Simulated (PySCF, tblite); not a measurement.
# C4H10GeO3Si: geometry, infrared bands and NMR shifts

Wanted: the infrared bands and NMR shifts of C4H10GeO3Si (`COC(=O)[C@@H]1[SiH2][C@H]1[O][GeH3]`), by calculation.

Programs: tblite 0.8.0 and PySCF 2.14.0, with density-fitted response routines of our own. Each step states its level of theory. These are calculated values for one molecule in the gas phase, unless marked as measured. Atoms count from 0, in the outputs and in this text.

### Step 1. The molecule as given

19 atoms, charge 0, multiplicity 1; geometry from: force field or distance geometry start.

Bonds of the start (Å): C0–O1 1.41, O1–C2 1.40, C2–O3 1.25, C2–C4 1.48, C4–Si5 1.90, Si5–C6 1.86, C6–O7 1.42, O7–Ge8 1.79, C6–C4 1.49, C0–H9 1.12, C0–H10 1.10, C0–H11 1.14, C4–H12 1.12, Si5–H13 1.47, Si5–H14 1.45, C6–H15 1.11, Ge8–H16 1.55, Ge8–H17 1.56, Ge8–H18 1.56.

### Step 2. Geometry optimisation with GFN2-xTB

The job: settings as JSON, then the geometry in Å.

```
{"job": {"kind": "relax", "xc": "GFN2-xTB", "basis": "xTB"}, "charge": 0, "multiplicity": 1}
C     -3.429800    -0.222400     1.578400
O     -2.349400     0.461800     0.992300
C     -1.336100    -0.153800     0.238900
O     -1.362500    -1.380800    -0.003900
C     -0.276500     0.746200    -0.275500
Si     0.102100     0.314600    -2.081800
C      1.114300     0.280200    -0.516400
O      2.127700     1.270000    -0.514200
Ge     3.616700     0.506100     0.111400
H     -3.507900    -0.065400     2.687800
H     -3.439800    -1.308400     1.382200
H     -4.375300     0.184300     1.096100
H     -0.347900     1.835300    -0.017000
H     -0.210800    -1.034800    -2.561000
H      0.141000     1.456800    -2.978700
H      1.440000    -0.705200    -0.126900
H      3.882500    -0.844200    -0.596100
H      4.833000     1.472500    -0.051400
H      3.368900     0.226900     1.628400
```

Launch:

```console
> OMP_NUM_THREADS=1 python probes_run.py task.json out
```

This one command runs all jobs of the session in turn.

Log:

```text
step      E/eV     max force
  0    -801.80004    2.853
  1    -802.03666    2.847
  2    -802.13977    0.803
  3    -802.20705    0.610
  4    -802.27127    0.462
  5    -802.29767    0.417
  6    -802.33848    0.449
  7    -802.37003    0.473
  8    -802.41040    0.443
  9    -802.44016    0.369
 10    -802.46367    0.308
 11    -802.47741    0.216
 12    -802.48694    0.209
 13    -802.49724    0.200
 14    -802.50646    0.195
 15    -802.51431    0.178
 16    -802.52194    0.213
 17    -802.52945    0.184
 18    -802.53634    0.194
 19    -802.54245    0.168
 20    -802.54741    0.160
 21    -802.55139    0.152
 22    -802.55450    0.115
 23    -802.55677    0.102
 24    -802.55860    0.098
 25    -802.56042    0.113
 26    -802.56245    0.106
 27    -802.56469    0.104
 28    -802.56715    0.116
 29    -802.56976    0.119
 30    -802.57218    0.124
 31    -802.57389    0.091
 32    -802.57488    0.061
 33    -802.57557    0.078
 34    -802.57635    0.081
 35    -802.57723    0.077
 36    -802.57799    0.056
 37    -802.57851    0.046
 38    -802.57889    0.044
 39    -802.57930    0.062
 40    -802.57977    0.076
 41    -802.58021    0.066
 42    -802.58057    0.040
 43    -802.58094    0.047
 44    -802.58142    0.063
 45    -802.58202    0.065
 46    -802.58259    0.055
 47    -802.58305    0.043
 48    -802.58346    0.052
 49    -802.58390    0.060
 50    -802.58439    0.056
 51    -802.58484    0.046
 52    -802.58527    0.053
 53    -802.58577    0.062
 54    -802.58637    0.072
 55    -802.58694    0.052
 56    -802.58737    0.057
 57    -802.58775    0.060
 58    -802.58821    0.077
 59    -802.58877    0.086
 60    -802.58929    0.060
 61    -802.58966    0.038
 62    -802.58991    0.037
 63    -802.59016    0.045
 64    -802.59041    0.044
 65    -802.59064    0.033
 66    -802.59082    0.028
 67    -802.59098    0.028
 68    -802.59117    0.035
 69    -802.59135    0.027
 70    -802.59151    0.031
 71    -802.59164    0.030
 72    -802.59176    0.027
 73    -802.59186    0.023
 74    -802.59195    0.019
 75    -802.59204    0.023
 76    -802.59216    0.033
 77    -802.59231    0.035
 78    -802.59246    0.027
 79    -802.59258    0.027
 80    -802.59270    0.025
 81    -802.59282    0.031
 82    -802.59293    0.035
 83    -802.59302    0.031
 84    -802.59308    0.023
 85    -802.59313    0.017
 86    -802.59319    0.017
 87    -802.59327    0.024
 88    -802.59338    0.032
 89    -802.59352    0.034
 90    -802.59364    0.027
 91    -802.59374    0.020
 92    -802.59381    0.021
 93    -802.59389    0.030
 94    -802.59401    0.030
 95    -802.59419    0.031
 96    -802.59443    0.036
 97    -802.59475    0.051
 98    -802.59514    0.065
 99    -802.59556    0.066
100    -802.59595    0.052
101    -802.59626    0.040
102    -802.59650    0.041
103    -802.59673    0.042
104    -802.59698    0.033
105    -802.59720    0.032
106    -802.59734    0.021
107    -802.59741    0.028
108    -802.59749    0.018
109    -802.59756    0.018
110    -802.59763    0.021
111    -802.59769    0.021
112    -802.59776    0.019
113    -802.59785    0.020
114    -802.59795    0.022
115    -802.59803    0.018
116    -802.59808    0.015
117    -802.59813    0.016
118    -802.59818    0.016
119    -802.59825    0.022
120    -802.59833    0.023
121    -802.59841    0.018
122    -802.59849    0.016
123    -802.59856    0.018
124    -802.59864    0.019
125    -802.59873    0.021
126    -802.59885    0.026
127    -802.59902    0.033
128    -802.59924    0.036
129    -802.59949    0.045
130    -802.59974    0.046
131    -802.60001    0.048
132    -802.60036    0.058
133    -802.60091    0.078
134    -802.60175    0.085
135    -802.60249    0.168
136    -802.60015    0.207
137    -802.60424    0.079
138    -802.60526    0.082
139    -802.60760    0.117
140    -802.60960    0.130
141    -802.61129    0.117
142    -802.61264    0.100
143    -802.61389    0.124
144    -802.61477    0.145
145    -802.61620    0.091
146    -802.61763    0.107
147    -802.61943    0.118
148    -802.62082    0.094
149    -802.62232    0.122
150    -802.62365    0.101
151    -802.62496    0.109
152    -802.62614    0.074
153    -802.62694    0.066
154    -802.62756    0.055
155    -802.62869    0.100
156    -802.63007    0.140
157    -802.63252    0.135
158    -802.63585    0.088
159    -802.63846    0.096
160    -802.63989    0.130
161    -802.64278    0.115
162    -802.64521    0.117
163    -802.64717    0.123
164    -802.64860    0.090
165    -802.64968    0.098
166    -802.65069    0.065
167    -802.65130    0.067
168    -802.65196    0.057
169    -802.65243    0.047
170    -802.65278    0.046
171    -802.65312    0.042
172    -802.65334    0.032
173    -802.65347    0.032
174    -802.65359    0.030
175    -802.65367    0.016
176    -802.65370    0.011
177    -802.65371    0.010
```

Relaxation path: (not every step is listed)

```tsv
step	energy from step 0 (eV)	largest force (eV/Å)
0	0.0000	2.8534
1	-0.2366	2.8473
2	-0.3397	0.8033
3	-0.4070	0.6099
4	-0.4712	0.4619
5	-0.4976	0.4169
6	-0.5384	0.4486
7	-0.5700	0.4733
8	-0.6104	0.4434
24	-0.7586	0.0982
40	-0.7797	0.0760
56	-0.7873	0.0568
72	-0.7917	0.0275
88	-0.7933	0.0323
104	-0.7969	0.0334
120	-0.7983	0.0229
136	-0.8001	0.2072
152	-0.8261	0.0739
168	-0.8519	0.0566
172	-0.8533	0.0318
173	-0.8534	0.0322
174	-0.8536	0.0297
175	-0.8536	0.0157
176	-0.8537	0.0108
177	-0.8537	0.0100
```

Close pairs (by a distance rule), those that changed most:

```tsv
bond	before (Å)	after (Å)	change (Å)
Ge8–H17	1.562	1.489	-0.073
Ge8–H18	1.562	1.503	-0.059
O1–C2	1.405	1.349	-0.056
C4–C6	1.486	1.540	+0.053
Ge8–H16	1.547	1.502	-0.045
C0–H11	1.137	1.092	-0.045
C2–O3	1.251	1.212	-0.039
C4–H12	1.122	1.083	-0.038
```

The end geometry stands in the next job.

### Step 3. Infrared spectrum with GFN2-xTB

The job: settings as JSON, then the geometry in Å.

```
{"job": {"kind": "ir", "xc": "GFN2-xTB", "basis": "xTB"}, "charge": 0, "multiplicity": 1}
C     -2.869438    -0.243581     1.764967
O     -1.824012     0.440531     1.089555
C     -1.173889    -0.228427     0.114900
O     -1.421968    -1.373613    -0.194250
C     -0.163262     0.597213    -0.533097
Si    -0.094505     0.488833    -2.445567
C      1.046687    -0.166090    -1.102219
O      2.291601     0.431293    -0.935134
Ge     3.135978     0.625921     0.591916
H     -2.738266    -0.078423     2.833614
H     -2.822724    -1.309553     1.533314
H     -3.829479     0.162242     1.440819
H      0.056627     1.531412    -0.030820
H     -1.046128    -0.410211    -3.060666
H      0.299044     1.732555    -3.079646
H      1.030648    -1.226628    -0.858188
H      3.370822    -0.714524     1.228111
H      4.383337     1.275113     0.103258
H      2.359126     1.505514     1.531671
```

Log:

```text
mode    cm-1     km/mol
  1      16.1      0.02
  2      34.9      0.46
  3      44.8      0.80
  4      62.1      5.28
  5     101.3      1.08
  6     119.3      3.10
  7     145.0      1.09
  8     187.8      2.99
  9     212.0      8.73
 10     295.1     14.48
 11     341.6     10.83
 12     398.2      8.72
 13     426.5      3.86
 14     460.8     21.56
 15     510.8    157.15
 16     539.6    145.85
 17     567.0     94.78
 18     600.8     76.03
 19     621.5     28.82
 20     688.4    104.69
 21     696.3     40.41
 22     733.2    220.25
 23     739.0    230.01
 24     766.3     15.02
 25     791.8    162.39
 26     828.9    144.54
 27     897.0     52.09
 28     941.4     64.03
 29     981.5    112.06
 30    1051.7     15.01
 31    1080.3     65.15
 32    1095.9    215.48
 33    1121.5      7.39
 34    1144.4     39.40
 35    1163.5     74.73
 36    1240.0    231.55
 37    1305.8    221.90
 38    1379.9     23.64
 39    1450.1      7.56
 40    1464.2      6.13
 41    1723.2    361.28
 42    1931.4     85.83
 43    1991.9    496.20
 44    2094.0    377.15
 45    2379.6    154.51
 46    2422.6    287.33
 47    2947.3     23.34
 48    2979.1     22.95
 49    2984.1     14.38
 50    3009.7     17.90
 51    3034.8     19.88
```

The strongest bands and the atoms that carry them (share of the mass-weighted mode):

```tsv
cm⁻¹	km/mol	atoms
733	220.2	C2 41 %, C4 19 %
739	230.0	H16 23 %, H18 22 %, H17 22 %
1240	231.6	H15 47 %, C2 18 %, C4 15 %, H12 11 %
1306	221.9	H15 30 %, C4 26 %, C6 18 %, H12 14 %
1723	361.3	C2 64 %, O3 34 %
1992	496.2	H16 56 %, H18 42 %
2094	377.1	H17 91 %
2423	287.3	H13 91 %
```

### Step 4. Shielding tensors: PBE0/pcSseg-1

The job, as its differences from that of step 3:

```diff
@@ -1,2 +1,2 @@
-{"job": {"kind": "ir", "xc": "GFN2-xTB", "basis": "xTB"}, "charge": 0, "multiplicity": 1}
+{"job": {"kind": "nmr", "xc": "PBE0", "basis": "pcSseg-1"}, "charge": 0, "multiplicity": 1}
 C     -2.869438    -0.243581     1.764967
```

Level: GIAO PBE0/pcSseg-1 NMR shielding, non-relativistic, gas phase.

Log:

```text
coarse grid: 74808 points
cycle   1  E = -2749.2377039804  dE =  7.701e-01  |g| = 1.365e+00  |ddm| = 4.081e+00
cycle   2  E = -2748.7269243685  dE =  5.108e-01  |g| = 2.121e+00  |ddm| = 2.468e+00
cycle   3  E = -2749.4603424356  dE = -7.334e-01  |g| = 4.025e-01  |ddm| = 1.910e+00
cycle   4  E = -2749.4868274679  dE = -2.649e-02  |g| = 1.301e-01  |ddm| = 3.527e-01
cycle   5  E = -2749.4892358753  dE = -2.408e-03  |g| = 5.095e-02  |ddm| = 1.011e-01
cycle   6  E = -2749.4896560589  dE = -4.202e-04  |g| = 1.047e-02  |ddm| = 4.223e-02
cycle   7  E = -2749.4896739967  dE = -1.794e-05  |g| = 3.709e-03  |ddm| = 9.916e-03
cycle   8  E = -2749.4896760632  dE = -2.067e-06  |g| = 6.951e-04  |ddm| = 2.509e-03
final grid: 157144 points
cycle   9  E = -2749.4897037273  dE =  6.656e-08  |g| = 1.079e-03  |ddm| = 2.137e-03
cycle  10  E = -2749.4897032454  dE =  4.819e-07  |g| = 1.957e-03  |ddm| = 2.044e-03
cycle  11  E = -2749.4897039281  dE = -6.827e-07  |g| = 2.043e-04  |ddm| = 1.394e-03
cycle  12  E = -2749.4897039351  dE = -7.014e-09  |g| = 2.603e-05  |ddm| = 1.354e-04
cycle  13  E = -2749.4897039352  dE = -1.128e-10  |g| = 8.644e-06  |ddm| = 2.562e-05
converged SCF energy = -2749.4897039352

GIAO shielding tensors (ppm)
atom      isotropic    diamagn.    paramagn.     s11        s22        s33       span
  0 C      136.585     243.409    -106.824     98.396    127.118    184.241     85.846
  1 O      151.048     402.259    -251.212    -28.402    231.269    250.276    278.679
  2 C        6.455     252.657    -246.203    -87.526     33.682     73.207    160.732
  3 O      -48.200     405.042    -453.242   -314.541   -167.494    337.435    651.976
  4 C      161.997     257.069     -95.072    128.881    144.044    213.066     84.185
  5 Si     468.193     882.137    -413.944    373.118    387.653    643.808    270.690
  6 C      119.336     251.797    -132.461     71.385     98.081    188.544    117.159
  7 O      324.661     400.161     -75.500    272.748    335.343    365.892     93.144
  8 Ge    1416.684    2756.629   -1339.945   1281.986   1329.779   1638.286    356.300
  9 H       28.273      28.386      -0.113     23.670     26.577     34.574     10.904
 10 H       26.268      28.830      -2.562     22.079     26.038     30.686      8.607
 11 H       28.379      27.309       1.069     23.466     26.315     35.354     11.888
 12 H       29.607      35.097      -5.489     25.111     29.385     34.326      9.214
 13 H       28.784      30.742      -1.958     23.558     26.697     36.096     12.538
 14 H       28.583      30.757      -2.174     23.516     26.576     35.656     12.140
 15 H       27.002      33.344      -6.342     22.390     26.504     32.110      9.720
 16 H       26.959      29.293      -2.334     20.653     22.566     37.658     17.005
 17 H       27.230      28.502      -1.272     19.924     22.684     39.082     19.157
 18 H       26.796      30.237      -3.442     19.502     24.029     36.856     17.355
```

Run time: 1.8 min. Hardware: 1 thread of Arm Neoverse N1, shared host; peak memory 1.2 GiB.

Shifts follow as δ = σ(reference) − σ, with reference shieldings (ppm) from runs at the same level and on the same kind of geometry: 1H TMS 31.72, 13C TMS 186.9, 29Si TMS 349.2, 17O H2O 336.1, 73Ge GeMe4 1331. The references are single molecules in the gas phase, so shifts against H2O, NH3, PH3, H3PO4 or CFCl3 are not on the usual liquid scales and can be off by tens of ppm. Atoms listed in one row are averaged.

```tsv
atoms	environment	σ (ppm)	δ (ppm)
C2	ester carbonyl carbon	6.5	180.5
C6	three-membered-ring carbon	119.3	67.6
C0	methyl carbon bonded to O	136.6	50.3
C4	three-membered-ring carbon	162.0	24.9
H16, H17, H18	hydrogen on a germanium bonded to O	26.99	4.72
H15	hydrogen on a three-membered-ring carbon	27.00	4.72
H9, H10, H11	hydrogen on a methyl carbon bonded to O	27.64	4.08
H14	hydrogen on a silicon bonded to 2 C, in a 3-membered ring	28.58	3.13
H13	hydrogen on a silicon bonded to 2 C, in a 3-membered ring	28.78	2.93
H12	hydrogen on a three-membered-ring carbon	29.61	2.11
O3	ester carbonyl oxygen	-48.2	384.3
O1	ester alkoxy oxygen	151.0	185.0
O7	oxygen bonded to C, Ge	324.7	11.4
Si5	silicon bonded to 2 C, 2 H, in a 3-membered ring	468.2	-119.0
Ge8	germanium bonded to O, 3 H	1417	-86
```

Charges from the same density, by scheme (e):

```tsv
atoms	Mulliken	IAO	Hirshfeld	ESP fit
C0	-0.04	-0.22	-0.04	-0.13
O1	-0.48	-0.35	-0.11	-0.45
C2	0.57	0.51	0.20	1.06
O3	-0.45	-0.50	-0.27	-0.61
C4	-0.52	-0.43	-0.14	-0.75
Si5	0.57	0.67	0.32	0.24
C6	0.01	-0.14	-0.05	-0.10
O7	-0.70	-0.60	-0.24	-0.34
Ge8	0.53	0.74	0.39	0.52
```

Mayer bond orders: C0–O1 0.87, O1–C2 1.08, C2–O3 1.89, C2–C4 0.99, C4–Si5 0.83, Si5–C6 0.93, C6–O7 0.90, O7–Ge8 0.80, C6–C4 0.85.

Ring of atoms C4, Si5, C6: NICS(0) -25.7, NICS(1) -7.4, NICS(1)zz -16.6 ppm (means of both faces).

The two faces differ (NICS(1)zz -20.1 and -13.0 ppm).

In rings of three or four atoms NICS is ruled by the nearby σ bonds, so it says little on aromaticity.

### Step 5. Outcome

```
                                                              quantity                                   value
                             strongest single infrared mode (GFN2-xTB)                   1992 cm⁻¹, 496 km/mol
                                          zero-point energy (GFN2-xTB)                           78.3 kcal/mol
                                13C shifts against TMS (PBE0/pcSseg-1)             180.5, 67.6, 50.3, 24.9 ppm
1H shifts against TMS (PBE0/pcSseg-1, means over atoms taken as alike)  4.72, 4.72, 4.08, 3.13, 2.93, 2.11 ppm
                                17O shifts against H2O (PBE0/pcSseg-1)                  384.3, 185.0, 11.4 ppm
                               29Si shifts against TMS (PBE0/pcSseg-1)                              -119.0 ppm
                             73Ge shifts against GeMe4 (PBE0/pcSseg-1)                                 -86 ppm
```

In words: Over 177 steps the energy fell by 0.854 eV; of the close pairs, Ge8–H17 changed most, 1.562 to 1.489 Å. All 51 modes are real, so the xTB geometry is a minimum. The strongest single mode, at 1992 cm⁻¹, moves mainly H16 and H18. GFN2-xTB is a fitted tight-binding method: band positions and strengths are rough. Its intensities can rank the bands wrongly. At PBE0/pcSseg-1: The largest span, 652 ppm, is at O3, where the paramagnetic term is -453 ppm. Spin-orbit coupling is left out, which matters for shieldings and couplings at and beside the heavy atoms.
